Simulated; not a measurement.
**CH3Ag: rigid scan of one bond length in Python**

A script is to give a rigid scan of one bond length; the system is CH3Ag. SMILES: [CH3][Ag].

All numbers are computed with the Python package of the program. Level of theory: PBE+D3(BJ)/def2-SVP.

## (1) The system

Bond lengths: C1–Ag2 2.286 Å, C1–H3 1.130 Å, C1–H4 1.086 Å, C1–H5 1.153 Å. Angles: Ag2–C1–H3 99.4°, Ag2–C1–H4 117.4°, Ag2–C1–H5 118.7°, H3–C1–H4 110.0°, H3–C1–H5 105.7°, H4–C1–H5 104.8°.

The script holds or builds the structure itself.

## (2) Script

The input, scan_ch3ag.py:

```python
'''Potential curve of CH3Ag along one bond.'''

import dft as az
import numpy as np

geometry_ang = [
    ('C', (-0.1436, 0.0601, -0.1401)),
    ('Ag', (1.763, -0.7992, 0.7827)),
    ('H', (-0.8545, -0.0973, 0.7246)),
    ('H', (-0.5307, -0.425, -1.0319)),
    ('H', (-0.1843, 1.1878, -0.3767)),
]
system = az.Crystal.molecule()
for symbol, xyz in geometry_ang:
    system = system.atom(symbol, xyz)

symbols = [site.symbol for site in system.cartesian_sites]
start = np.array([site.position_ang for site in system.cartesian_sites])
axis = (start[1] - start[0]) / np.linalg.norm(start[1] - start[0])
moving = [1]
lengths, energies = [2.012, 2.103, 2.194, 2.286, 2.377, 2.469, 2.56, 2.697], []
for length in lengths:
    xyz = start.copy()
    xyz[moving] += (length - np.linalg.norm(start[1] - start[0])) * axis
    point = az.Crystal.molecule()
    for symbol, place in zip(symbols, xyz):
        point = point.atom(symbol, place.tolist())
    base = (
        point.calculation()
        .basis(gaussian='def2-SVP')
        .functional('pbe', dispersion='d3bj')
        .accuracy('medium')
    )
    rep = base.run().report
    energies.append(rep['free_energy_ev'])
    print(f'r = {length:6.3f} A  E = {energies[-1]:.5f} eV  <S^2> = {abs(rep["mean_field"]["state"]["spin_squared"]):.3f}')

# quartic fit about the minimum
fit = np.polynomial.Polynomial.fit(lengths, np.array(energies) - min(energies), 4).convert()
roots = [r.real for r in fit.deriv().roots() if abs(r.imag) < 1e-9 and fit.deriv(2)(r.real) > 0]
r_e = min(roots, key=lambda r: abs(r - lengths[int(np.argmin(energies))]))
print(f'minimum of the fit at {r_e:.4f} A, force constant {fit.deriv(2)(r_e):.2f} eV/A^2')
```

## (3) The calls as engine input

The package turns the script's settings into the engine's input (first run):

```yaml
crystal:
  periodic: [false, false, false]
  atoms:
    - { symbol: C, position_ang: [-0.1436, 0.0601, -0.1401] }
    - { symbol: Ag, position_ang: [1.534589878836415, -0.696256111866218, 0.6721488304784662] }
    - { symbol: H, position_ang: [-0.8545, -0.0973, 0.7246] }
    - { symbol: H, position_ang: [-0.5307, -0.425, -1.0319] }
    - { symbol: H, position_ang: [-0.1843, 1.1878, -0.3767] }
accuracy: medium
basis:
  gaussian:
    orbitals: def2-SVP
hamiltonian:
  xc: pbe
  dispersion: d3bj
```

## (4) Launch

Command:

```console
$ python scan_ch3ag.py
```

Standard output:

```text
r =  2.012 A  E = -5082.00227 eV  <S^2> = 0.000
r =  2.103 A  E = -5082.01509 eV  <S^2> = 0.000
r =  2.194 A  E = -5081.94962 eV  <S^2> = 0.000
r =  2.286 A  E = -5081.83270 eV  <S^2> = 0.000
r =  2.377 A  E = -5081.68693 eV  <S^2> = 0.000
r =  2.469 A  E = -5081.52367 eV  <S^2> = 0.000
r =  2.560 A  E = -5081.35550 eV  <S^2> = 0.000
r =  2.697 A  E = -5081.09801 eV  <S^2> = 0.000
minimum of the fit at 2.0686 A, force constant 10.62 eV/A^2
```

Wall time 7.5 s (1 thread of Arm Neoverse V2, shared host); peak memory 0.17 GiB.

## (5) What changed from run to run

The engine's inputs for some of the other runs:

Run 2, against run 1:

```diff
@@ -5 +5 @@
-    - { symbol: Ag, position_ang: [1.534589878836415, -0.696256111866218, 0.6721488304784662] }
+    - { symbol: Ag, position_ang: [1.6104921049666903, -0.7304650612597698, 0.7088857308629297] }
```

Run 7, against run 1:

```diff
@@ -5 +5 @@
-    - { symbol: Ag, position_ang: [1.534589878836415, -0.696256111866218, 0.6721488304784662] }
+    - { symbol: Ag, position_ang: [1.9916714164121383, -0.9022616532691443, 0.893377637189301] }
```

Run 8, against run 1:

```diff
@@ -5 +5 @@
-    - { symbol: Ag, position_ang: [1.534589878836415, -0.696256111866218, 0.6721488304784662] }
+    - { symbol: Ag, position_ang: [2.105941800806069, -0.9537630386198759, 0.9486848388670097] }
```

## (6) The runs side by side

From the records of these 8 runs:

| run | distance (Å) | energy from run 2 (eV) | SCF cycles | CPU time (s) |
| --- | --- | --- | --- | --- |
| 1 | 2.01 | 0.0128 | 16 | 0.9 |
| 2 | 2.10 | 0.0000 | 16 | 0.88 |
| 3 | 2.19 | 0.0655 | 16 | 0.88 |
| 4 | 2.29 | 0.1824 | 16 | 0.87 |
| 5 | 2.38 | 0.3282 | 16 | 0.86 |
| 6 | 2.47 | 0.4914 | 16 | 0.94 |
| 7 | 2.56 | 0.6596 | 16 | 0.84 |
| 8 | 2.70 | 0.9171 | 17 | 0.84 |

## (7) Summary of results

| quantity | value |
| --- | --- |
| bond length at the fit's minimum | 2.0686 Å |
| runs compared | 8 |
| range of energy | 0.917 eV |
| lowest point, distance (Å) | 2.10 |

**Reading.** The lowest point, at 2.10, lies inside the range. The ends stand 0.0128 and 0.917 eV above it. The distance scanned is the script's pair 0, 1. Caveats:
- The rest of the molecule is held rigid at a force-field or estimated start geometry, and the basis set is modest; single-reference methods fail as a bond breaks.
- def2 sets replace the cores of elements past krypton by effective core potentials.
- The orbitals are restricted, so S² is zero by construction.
